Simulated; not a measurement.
# ZnGaC2N2: what a guessed cell relaxes into, part 4 of 4

Where does this trial cell of ZnGaC2N2 go when cell and atoms are let free?

DFT PBE, scalar-relativistic, plane waves, PAW.

**7. Summary of results**

The summary covers parts 1 to 4. Changes of volume or cell count from the first structure of part 1.

```
                                                              quantity                                                                        value
                                symmetry at the end (tolerance 0.05 Å)                                                 space group P6/mmm (No. 191)
                                                     conventional cell  a = 3.099 Å, b = 3.099 Å, c = 10.161 Å, α = 90.00°, β = 90.00°, γ = 120.00°
                                                                volume                                                                14.08 Å³/atom
energy over the elements (uncorrected; H, N, O, F and Cl as molecules)                                                                +0.70 eV/atom
                                                       gap on the mesh                                                                 none (metal)
```

**Reading.** The symmetry goes from space group P-1 (No. 2) to space group P6/mmm (No. 191) (read at 0.05 Å; 0.001 Å gives C2/m (No. 12)), and the volume per atom shrinks by 18.8 % from the first guess. The formation energy is positive, so the separate elements lie lower. No finished test with a distortion of lower symmetry is shown, so the end may be a saddle point. A spin-polarised run here lost its starting moments, which speaks against magnetism, though one start doesn't rule it out. Other magnetic orders were not searched.

Wall time of the runs with 6 atoms in the input, where recorded: PBE single point (3 runs), 4.9 to 18 s each; PBE cell relaxation (2 runs), 91 s to 3.8 min each. They ran on one thread of Intel Xeon Platinum 8488C (Sapphire Rapids). Launch command: `dft run input.yaml --threads 1 --pin off --max-ram 2560MiB --backend cpu --events-out ev --progress --plain --runs-dir out`. The times give a sense of scale, and aren't a controlled comparison. The hosts were shared with other jobs. The program was a development build.
